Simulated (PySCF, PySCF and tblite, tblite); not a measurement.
# C8H10N2: conformers and averaged spectra, part 2 of 4

PySCF and tblite. Atoms count from 0. Earlier steps stand in the parts before.

## Step 5: Shieldings, conformer 2: PBE0/6-31G*

What the job is given:

```
{"job": {"xc": "PBE0", "basis": "6-31G*", "kind": "nmr", "pop": false}, "charge": 0, "multiplicity": 1}
N      6.118167    -0.663173    -0.619130
C      5.010009    -0.417401    -0.435252
C      3.699379    -0.125669    -0.216314
C      2.538204     0.157728    -0.035486
C      1.154097     0.442981     0.213730
C      0.474667    -0.719935     0.983551
N     -0.917082    -0.504924     1.290297
C     -1.797167    -0.434272     0.166138
C     -3.171878     0.125446     0.334733
C     -2.166320     0.867000    -0.502386
H      0.638341     0.595354    -0.738801
H      1.078002     1.364130     0.800945
H      1.003710    -0.883841     1.926122
H      0.550968    -1.633355     0.386892
H     -1.042358     0.300850     1.894113
H     -1.684863    -1.304992    -0.470326
H     -3.993197    -0.367739    -0.160541
H     -3.433781     0.541665     1.295598
H     -2.300420     0.885889    -1.573201
H     -1.763625     1.784938    -0.098642
```

Output:

```text
coarse grid: 17016 points
cycle   1  E = -419.7532579326  dE =  1.625e+00  |g| = 5.193e-01  |ddm| = 5.291e+00
cycle   2  E = -419.6415101277  dE =  1.117e-01  |g| = 8.691e-01  |ddm| = 2.764e+00
cycle   3  E = -419.8109156088  dE = -1.694e-01  |g| = 2.341e-01  |ddm| = 2.065e+00
cycle   4  E = -419.8241883355  dE = -1.327e-02  |g| = 4.758e-02  |ddm| = 3.461e-01
cycle   5  E = -419.8247094393  dE = -5.211e-04  |g| = 1.549e-02  |ddm| = 9.034e-02
cycle   6  E = -419.8247497805  dE = -4.034e-05  |g| = 9.629e-03  |ddm| = 2.121e-02
cycle   7  E = -419.8247721465  dE = -2.237e-05  |g| = 1.895e-03  |ddm| = 9.398e-03
cycle   8  E = -419.8247729852  dE = -8.387e-07  |g| = 4.745e-04  |ddm| = 2.852e-03
final grid: 165368 points
cycle   9  E = -419.7391055123  dE = -4.355e-05  |g| = 8.549e-03  |ddm| = 6.591e-02
cycle  10  E = -419.7391021879  dE =  3.324e-06  |g| = 9.441e-03  |ddm| = 2.044e-02
cycle  11  E = -419.7391242389  dE = -2.205e-05  |g| = 1.968e-03  |ddm| = 1.068e-02
cycle  12  E = -419.7391251680  dE = -9.291e-07  |g| = 5.193e-04  |ddm| = 2.082e-03
cycle  13  E = -419.7391252292  dE = -6.123e-08  |g| = 1.000e-04  |ddm| = 7.921e-04
cycle  14  E = -419.7391252311  dE = -1.928e-09  |g| = 4.711e-05  |ddm| = 1.707e-04
cycle  15  E = -419.7391252316  dE = -4.110e-10  |g| = 2.132e-05  |ddm| = 8.704e-05
converged SCF energy = -419.7391252316

GIAO shielding tensors (ppm)
atom      isotropic    diamagn.    paramagn.     s11        s22        s33       span
  0 N        5.911     347.011    -341.100   -153.983   -151.825    323.541    477.524
  1 C       99.084     268.933    -169.849      3.901      4.020    289.330    285.429
  2 C      139.592     234.630     -95.038     77.122     77.788    263.867    186.745
  3 C      117.969     269.985    -152.016     26.042     29.675    298.189    272.147
  4 C      175.312     253.555     -78.243    155.476    177.750    192.711     37.235
  5 C      145.785     243.338     -97.552    116.743    144.013    176.599     59.856
  6 N      210.915     316.984    -106.068    175.507    199.787    257.453     81.946
  7 C      164.136     240.769     -76.633    132.172    144.936    215.300     83.129
  8 C      191.899     259.495     -67.596    164.195    186.705    224.795     60.600
  9 C      186.455     254.866     -68.411    154.110    183.558    221.697     67.586
 10 H       29.094      32.285      -3.191     22.663     30.104     34.513     11.850
 11 H       30.503      30.528      -0.024     25.280     31.805     34.425      9.144
 12 H       29.025      29.976      -0.952     23.142     29.910     34.022     10.880
 13 H       29.225      30.639      -1.414     24.223     30.377     33.076      8.853
 14 H       33.216      32.370       0.846     24.430     34.524     40.692     16.262
 15 H       30.437      29.717       0.720     24.574     29.030     37.707     13.133
 16 H       31.770      30.307       1.463     25.957     27.582     41.771     15.815
 17 H       32.210      31.283       0.927     26.680     29.741     40.208     13.528
 18 H       31.852      31.285       0.567     26.684     27.610     41.263     14.579
 19 H       32.545      32.416       0.129     28.644     29.672     39.319     10.675
```

Wall time 25 s (1 thread of Arm Neoverse V1, shared host); peak memory 0.79 GiB.

Key values: HOMO -6.30 eV, LUMO -0.75 eV; dipole 5.69 D.

## Step 6: Shieldings, conformer 3: PBE0/6-31G*

What the job is given:

```
{"job": {"xc": "PBE0", "basis": "6-31G*", "kind": "nmr", "pop": false}, "charge": 0, "multiplicity": 1}
N      4.749525     2.104747    -0.092913
C      4.006776     1.237125    -0.223261
C      3.118014     0.216846    -0.372268
C      2.340703    -0.697323    -0.515525
C      1.369635    -1.751058    -0.647064
C      0.050306    -1.371770     0.040331
N     -0.589971    -0.296546    -0.695778
C     -1.855486     0.097013    -0.159054
C     -1.971753     1.020317     1.027973
C     -2.347308     1.493688    -0.348586
H      1.771446    -2.665060    -0.201543
H      1.177973    -1.929600    -1.708554
H      0.244009    -1.115888     1.096619
H     -0.623577    -2.233799     0.020649
H      0.032916     0.505548    -0.744303
H     -2.578405    -0.708573    -0.232993
H     -2.756004     0.849065     1.748697
H     -1.061797     1.411249     1.459707
H     -3.390626     1.645205    -0.577236
H     -1.691526     2.199492    -0.836085
```

Output:

```text
coarse grid: 17016 points
cycle   1  E = -419.7548838458  dE =  1.622e+00  |g| = 5.202e-01  |ddm| = 5.218e+00
cycle   2  E = -419.6397281589  dE =  1.152e-01  |g| = 8.778e-01  |ddm| = 2.618e+00
cycle   3  E = -419.8132875857  dE = -1.736e-01  |g| = 2.308e-01  |ddm| = 1.973e+00
cycle   4  E = -419.8260382599  dE = -1.275e-02  |g| = 5.004e-02  |ddm| = 3.437e-01
cycle   5  E = -419.8266084087  dE = -5.701e-04  |g| = 1.554e-02  |ddm| = 8.711e-02
cycle   6  E = -419.8266458520  dE = -3.744e-05  |g| = 9.560e-03  |ddm| = 2.149e-02
cycle   7  E = -419.8266676747  dE = -2.182e-05  |g| = 2.071e-03  |ddm| = 9.380e-03
cycle   8  E = -419.8266686881  dE = -1.013e-06  |g| = 4.664e-04  |ddm| = 2.352e-03
final grid: 165368 points
cycle   9  E = -419.7405295606  dE = -4.808e-05  |g| = 8.423e-03  |ddm| = 4.871e-02
cycle  10  E = -419.7405280655  dE =  1.495e-06  |g| = 8.975e-03  |ddm| = 2.057e-02
cycle  11  E = -419.7405480498  dE = -1.998e-05  |g| = 1.786e-03  |ddm| = 1.057e-02
cycle  12  E = -419.7405487907  dE = -7.410e-07  |g| = 5.264e-04  |ddm| = 1.989e-03
cycle  13  E = -419.7405488540  dE = -6.323e-08  |g| = 8.834e-05  |ddm| = 7.682e-04
cycle  14  E = -419.7405488552  dE = -1.265e-09  |g| = 5.305e-05  |ddm| = 1.667e-04
cycle  15  E = -419.7405488558  dE = -5.397e-10  |g| = 2.337e-05  |ddm| = 9.681e-05
converged SCF energy = -419.7405488558

GIAO shielding tensors (ppm)
atom      isotropic    diamagn.    paramagn.     s11        s22        s33       span
  0 N        5.391     347.287    -341.897   -156.852   -153.248    326.272    483.124
  1 C       99.408     269.098    -169.689      4.240      4.594    289.391    285.151
  2 C      139.895     235.261     -95.365     74.606     79.271    265.809    191.203
  3 C      116.688     274.271    -157.583     22.889     30.615    296.559    273.671
  4 C      175.162     247.965     -72.803    163.998    175.641    185.845     21.847
  5 C      147.543     247.383     -99.840    131.413    141.479    169.738     38.325
  6 N      210.859     321.096    -110.238    172.075    213.496    247.005     74.930
  7 C      162.870     241.416     -78.547    127.505    146.877    214.227     86.722
  8 C      189.206     256.607     -67.401    157.427    183.980    226.213     68.786
  9 C      189.906     257.790     -67.884    163.377    184.936    221.407     58.029
 10 H       29.953      26.316       3.637     24.544     28.970     36.344     11.800
 11 H       29.723      27.708       2.015     25.525     28.464     35.181      9.656
 12 H       29.161      32.768      -3.606     24.981     29.363     33.140      8.159
 13 H       29.695      31.407      -1.712     25.003     29.688     34.395      9.392
 14 H       32.566      36.228      -3.661     22.479     34.681     40.539     18.060
 15 H       30.174      30.148       0.026     23.558     28.912     38.052     14.494
 16 H       31.960      31.478       0.482     26.315     27.457     42.107     15.792
 17 H       32.174      33.689      -1.515     27.362     29.584     39.574     12.212
 18 H       31.689      30.705       0.984     25.987     27.277     41.803     15.816
 19 H       32.004      32.945      -0.942     26.446     29.963     39.601     13.156
```

Wall time 24 s (1 thread of Arm Neoverse V1, shared host); peak memory 0.8 GiB.

In short: HOMO -6.33 eV, LUMO -0.91 eV; dipole 4.72 D.

## Step 7: Couplings, conformer 1: B3LYP/6-31G*+pcJ-1

What the job is given:

```
{"job": {"xc": "B3LYP", "basis": {"default": "6-31G*", "H": "pcJ-1"}, "nuclei": ["H", "F", "P", "Si", "B"], "kind": "j"}, "charge": 0, "multiplicity": 1}
N      4.225677     2.470838    -0.573702
C      3.529703     1.623850    -0.226993
C      2.694778     0.627457     0.174318
C      1.968672    -0.259672     0.558536
C      1.046511    -1.295440     0.930359
C      0.159262    -1.711347    -0.274645
N     -0.656349    -0.664636    -0.838174
C     -1.660846    -0.128752     0.027060
C     -1.411120     1.047627     0.938407
C     -2.275220     1.196791    -0.283213
H      0.408614    -0.934583     1.742105
H      1.602847    -2.167265     1.284168
H     -0.505598    -2.514941     0.054980
H      0.798765    -2.097660    -1.072838
H     -0.079934     0.079541    -1.217793
H     -2.315579    -0.911835     0.394843
H     -1.883473     1.066224     1.909012
H     -0.436595     1.514481     0.917957
H     -3.339564     1.315153    -0.153759
H     -1.875699     1.754848    -1.116318
```

Output:

```text
coarse grid: 17016 points
cycle   1  E = -420.2447736020  dE =  1.559e+00  |g| = 5.776e-01  |ddm| = 5.521e+00
cycle   2  E = -420.0851205044  dE =  1.597e-01  |g| = 1.003e+00  |ddm| = 3.179e+00
cycle   3  E = -420.3103834163  dE = -2.253e-01  |g| = 2.975e-01  |ddm| = 2.570e+00
cycle   4  E = -420.3318666395  dE = -2.148e-02  |g| = 5.834e-02  |ddm| = 4.620e-01
cycle   5  E = -420.3325594786  dE = -6.928e-04  |g| = 2.590e-02  |ddm| = 1.106e-01
cycle   6  E = -420.3326811274  dE = -1.216e-04  |g| = 1.422e-02  |ddm| = 3.260e-02
cycle   7  E = -420.3327307385  dE = -4.961e-05  |g| = 2.657e-03  |ddm| = 1.429e-02
cycle   8  E = -420.3327323608  dE = -1.622e-06  |g| = 5.951e-04  |ddm| = 3.175e-03
final grid: 165368 points
cycle   9  E = -420.2567491494  dE = -5.331e-05  |g| = 7.716e-03  |ddm| = 5.938e-02
cycle  10  E = -420.2567418494  dE =  7.300e-06  |g| = 9.384e-03  |ddm| = 1.723e-02
cycle  11  E = -420.2567638984  dE = -2.205e-05  |g| = 2.036e-03  |ddm| = 1.022e-02
cycle  12  E = -420.2567649572  dE = -1.059e-06  |g| = 5.412e-04  |ddm| = 2.548e-03
cycle  13  E = -420.2567650297  dE = -7.247e-08  |g| = 1.436e-04  |ddm| = 7.326e-04
cycle  14  E = -420.2567650321  dE = -2.446e-09  |g| = 1.164e-04  |ddm| = 3.407e-04
cycle  15  E = -420.2567650351  dE = -2.953e-09  |g| = 1.951e-05  |ddm| = 1.902e-04
cycle  16  E = -420.2567650352  dE = -8.629e-11  |g| = 4.509e-06  |ddm| = 2.522e-05
converged SCF energy = -420.2567650352

Indirect spin-spin couplings (Hz)
  i      j    bonds     total        FC       PSO       DSO        SD
 10 H   11 H    2    -18.798   -18.574     1.870    -2.094         -
 10 H   12 H    3      4.636     4.552     0.105    -0.022         -
 10 H   13 H    3     12.026    12.825     1.794    -2.594         -
 10 H   14 H    4     -0.406    -0.180     0.435    -0.661         -
 10 H   15 H    5      0.301     0.037    -0.575     0.839         -
 10 H   16 H    6      0.348     0.018    -0.843     1.173         -
 10 H   17 H    6      0.716     0.182    -1.210     1.743         -
 10 H   18 H    6     -0.224    -0.028     0.515    -0.711         -
 10 H   19 H    6     -0.241    -0.032     0.478    -0.687         -
 11 H   12 H    3      3.070     2.984     0.170    -0.085         -
 11 H   13 H    3      2.741     2.685     0.250    -0.194         -
 11 H   14 H    4     -0.987    -0.495     1.125    -1.617         -
 11 H   15 H    5     -0.201    -0.008     0.546    -0.740         -
 11 H   16 H    6     -0.288    -0.085     0.539    -0.742         -
 11 H   18 H    6     -0.347    -0.044     0.771    -1.074         -
 11 H   19 H    6     -0.312    -0.003     0.762    -1.072         -
 12 H   13 H    2    -14.552   -14.196     1.662    -2.018         -
 12 H   14 H    3     13.888    14.965     2.351    -3.428         -
 12 H   15 H    4      0.337    -0.246    -1.259     1.842         -
 12 H   17 H    5     -0.328    -0.014     0.667    -0.982         -
 12 H   18 H    5     -0.382    -0.128     0.604    -0.859         -
 12 H   19 H    5     -0.372    -0.007     0.843    -1.208         -
 13 H   14 H    3      2.930     2.883     0.177    -0.130         -
 13 H   15 H    4     -0.449     0.012     1.030    -1.492         -
 13 H   16 H    5     -0.319     0.103     0.972    -1.394         -
 13 H   18 H    5     -0.352     0.014     0.903    -1.269         -
 13 H   19 H    5     -0.207     0.015     0.579    -0.800         -
 14 H   15 H    3     11.929    13.003     2.370    -3.443         -
 14 H   16 H    4     -0.875    -0.333     1.141    -1.683         -
 14 H   17 H    4      0.284    -0.268    -1.189     1.742         -
 14 H   18 H    4     -0.674    -0.178     1.103    -1.600         -
 14 H   19 H    4      0.321    -0.372    -1.331     2.025         -
 15 H   16 H    3      6.820     6.768     0.178    -0.126         -
 15 H   17 H    3      3.693     4.502     1.759    -2.567         -
 15 H   18 H    3      9.382     9.353     0.201    -0.172         -
 15 H   19 H    3      3.651     4.515     1.824    -2.688         -
 16 H   17 H    2     -7.038    -6.518     2.198    -2.719         -
 16 H   18 H    3     11.223    11.235     0.403    -0.415         -
 16 H   19 H    3      6.079     6.899     1.891    -2.711         -
 17 H   18 H    3      5.949     6.745     1.857    -2.652         -
 17 H   19 H    3     11.640    11.550     0.177    -0.088         -
 18 H   19 H    2     -7.897    -7.291     2.330    -2.936         -
```

Run time: 87 s. Hardware: 1 thread of Arm Neoverse V1, shared host; peak memory 1.1 GiB.

In short: HOMO -6.02 eV, LUMO -1.07 eV; dipole 4.70 D.

(Part 2 of 4 ends here.)
